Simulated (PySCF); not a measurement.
# From one method to the next for TeP

Starting from one script, swap the method and compare what comes out for TeP.

Program: PySCF 2.14.0. Level of theory: method and basis as typed in the scripts. These are calculated values, not measurements.

8 further runs of the same task are left out: 1 for a known fault of the program, 7 that didn't finish.

**1. Starting geometry**

TeP: 2 atoms, charge 0, spin multiplicity 2.

Bond lengths: Te1–P2 2.385 Å.

**2. Base script**

File input.py:

```python
from pyscf import gto, dft

mol = gto.M(
    atom='Te 0 0 0; P 0 0 2.385',
    basis='sbkjc',
    ecp={'Te': 'sbkjc', 'P': 'sbkjc'},
    charge=0,
    spin=1,
    verbose=3,
)
mf = dft.UKS(mol, xc='pbe0')
mf.kernel()
mf.stability(internal=True, external=True)
mf.dip_moment()
print('orbital energies (hartree):', [e[max(0, n-3):n+3].round(4) for e, n in zip(mf.mo_energy, mol.nelec)])
```

Started as:

```sh
> python input.py
```

The program printed:

```text
WARN: HOMO -0.0651974172635739 >= LUMO -0.0651974172635738

converged SCF energy = -14.5359518149876  <S^2> = 0.89087913  2S+1 = 2.1362389
<class 'pyscf.dft.uks.UKS'> wavefunction is stable in the internal stability analysis
<class 'pyscf.dft.uks.UKS'> wavefunction has an real -> complex instability
<class 'pyscf.dft.uks.UKS'> wavefunction has an UHF/UKS -> GHF/GKS instability
Dipole moment(X, Y, Z, Debye): -0.00000, -0.00000, -0.51998
orbital energies (hartree): [array([-0.3089, -0.2971, -0.2169, -0.1568, -0.0398,  0.183 ]), array([-0.3111, -0.2935, -0.2683, -0.1366, -0.1147, -0.031 ])]
```

Wall time 3.4 s (1 thread, shared host).

Base result: E(SCF) = -14.535952 Eh, ⟨S²⟩ = 0.891, μ = 0.52 D, internal stable; real -> complex unstable; UHF/UKS -> GHF/GKS unstable.

The bond length is a typed value, not an optimised one.

**3. Hse06**

Edit 1 changes functional: pbe0 → hse06.

input.py: that of step 2 with these lines changed.

```diff
@@ -10,3 +10,3 @@
 )
-mf = dft.UKS(mol, xc='pbe0')
+mf = dft.UKS(mol, xc='hse06')
 mf.kernel()
```

Started as:

```sh
> python input.py
```

The program printed:

```text
WARN: HOMO -0.0664309681817812 >= LUMO -0.0664309681817813

converged SCF energy = -14.5349064904523  <S^2> = 0.87017004  2S+1 = 2.1167617
<class 'pyscf.dft.uks.UKS'> wavefunction is stable in the internal stability analysis
<class 'pyscf.dft.uks.UKS'> wavefunction has an real -> complex instability
<class 'pyscf.dft.uks.UKS'> wavefunction has an UHF/UKS -> GHF/GKS instability
Dipole moment(X, Y, Z, Debye): -0.00000,  0.00000, -0.52401
orbital energies (hartree): [array([-0.2937, -0.2827, -0.2025, -0.1705, -0.0533,  0.1689]), array([-0.2973, -0.2789, -0.2541, -0.1514, -0.1288, -0.0446])]
```

Wall time 5.2 s (1 thread, shared host).

Outcome: E(SCF) = -14.534906 Eh, ⟨S²⟩ = 0.870, μ = 0.52 D, internal stable; real -> complex unstable; UHF/UKS -> GHF/GKS unstable.

**4. CASSCF (ROHF)**

Edit 2 changes step after the SCF: stability → casscf; SCF type: UKS → ROHF; functional: pbe0 → none (Hartree–Fock); active space: none → 5 electrons in 6 orbitals.

File input.py:

```python
from pyscf import gto, scf, mcscf

mol = gto.M(
    atom='Te 0 0 0; P 0 0 2.385',
    basis='sbkjc',
    ecp={'Te': 'sbkjc', 'P': 'sbkjc'},
    charge=0,
    spin=1,
    verbose=3,
)
mf = scf.ROHF(mol)
mf.kernel()
mc = mcscf.CASSCF(mf, 6, 5)
mc.kernel()
mc.analyze()
mf.dip_moment()
print('orbital energies (hartree):', mf.mo_energy[..., max(0, mol.nelec[1]-3):mol.nelec[0]+3].round(4))
```

Started as:

```sh
> python input.py
```

The program printed:

```text
converged SCF energy = -14.1494243256389
CASSCF energy = -14.2189388404581
CASCI E = -14.2189388404581  E(CI) = -4.78728413825959  S^2 = 0.7500000
Dipole moment(X, Y, Z, Debye): -0.00000, -0.00000,  0.13589
orbital energies (hartree): [-0.3952 -0.356  -0.3449 -0.1679 -0.0521  0.0673  0.2909]
```

It took 3.1 s on 1 thread, shared host.

This run: E(SCF) = -14.149424 Eh, E(CAS) − E(SCF) = -0.06951 Eh, μ = 0.14 D (reversed against the base) (of the SCF density).

**5. O3lyp**

Edit 3 changes functional: pbe0 → o3lyp.

input.py: that of step 2 with these lines changed.

```diff
@@ -10,3 +10,3 @@
 )
-mf = dft.UKS(mol, xc='pbe0')
+mf = dft.UKS(mol, xc='o3lyp')
 mf.kernel()
```

Started as:

```sh
> python input.py
```

The program printed:

```text
WARN: HOMO -0.0680254934842496 >= LUMO -0.0680254934842495

converged SCF energy = -14.5506899442595  <S^2> = 0.7796942  2S+1 = 2.029477
<class 'pyscf.dft.uks.UKS'> wavefunction is stable in the internal stability analysis
<class 'pyscf.dft.uks.UKS'> wavefunction has an real -> complex instability
<class 'pyscf.dft.uks.UKS'> wavefunction has an UHF/UKS -> GHF/GKS instability
Dipole moment(X, Y, Z, Debye):  0.00000, -0.00000, -0.60469
orbital energies (hartree): [array([-0.2784, -0.2753, -0.1921, -0.1658, -0.0518,  0.1641]), array([-0.2896, -0.2696, -0.2482, -0.1523, -0.129 , -0.0436])]
```

It took 2.7 s on 1 thread, shared host.

Outcome: E(SCF) = -14.550690 Eh, ⟨S²⟩ = 0.780, μ = 0.60 D, internal stable; real -> complex unstable; UHF/UKS -> GHF/GKS unstable.

**6. R2scan**

Edit 4 changes functional: pbe0 → r2scan.

input.py: that of step 2 with these lines changed.

```diff
@@ -10,3 +10,3 @@
 )
-mf = dft.UKS(mol, xc='pbe0')
+mf = dft.UKS(mol, xc='r2scan')
 mf.kernel()
```

Started as:

```sh
> python input.py
```

The program printed:

```text
WARN: HOMO -0.0616168016485822 >= LUMO -0.0616168016485825

converged SCF energy = -14.546445704357  <S^2> = 0.81186155  2S+1 = 2.0609333
<class 'pyscf.dft.uks.UKS'> wavefunction is stable in the internal stability analysis
<class 'pyscf.dft.uks.UKS'> wavefunction is stable in the real -> complex stability analysis
<class 'pyscf.dft.uks.UKS'> wavefunction has an UHF/UKS -> GHF/GKS instability
Dipole moment(X, Y, Z, Debye): -0.00000,  0.00000, -0.56169
orbital energies (hartree): [array([-0.2744, -0.2727, -0.1848, -0.1822, -0.0581,  0.1912]), array([-0.283 , -0.2674, -0.244 , -0.1626, -0.1366, -0.0439])]
```

It took 4.8 s on 1 thread, shared host.

Result: E(SCF) = -14.546446 Eh, ⟨S²⟩ = 0.812, μ = 0.56 D, internal stable; real -> complex stable; UHF/UKS -> GHF/GKS unstable.

**7. Side by side**

```tsv
run	E(SCF) (hartree)	from base (eV)	SCF dipole (D)	after the SCF
base	-14.535952	0	0.52	unstable: real -> complex, UHF/UKS -> GHF/GKS
hse06	-14.534906	not comparable	0.52	unstable: real -> complex, UHF/UKS -> GHF/GKS
CASSCF (ROHF)	-14.149424	not comparable	0.14	CASSCF correlation -1.892 eV
o3lyp	-14.550690	not comparable	0.60	unstable: real -> complex, UHF/UKS -> GHF/GKS
r2scan	-14.546446	not comparable	0.56	unstable: UHF/UKS -> GHF/GKS
```

Wall time on 1 thread, shared host, start-up included: base 3.4 s; hse06 5.2 s; CASSCF (ROHF) 3.1 s; o3lyp 2.7 s; r2scan 4.8 s.

In words: Total energies of different functionals can't be compared with each other; differences within one functional can.
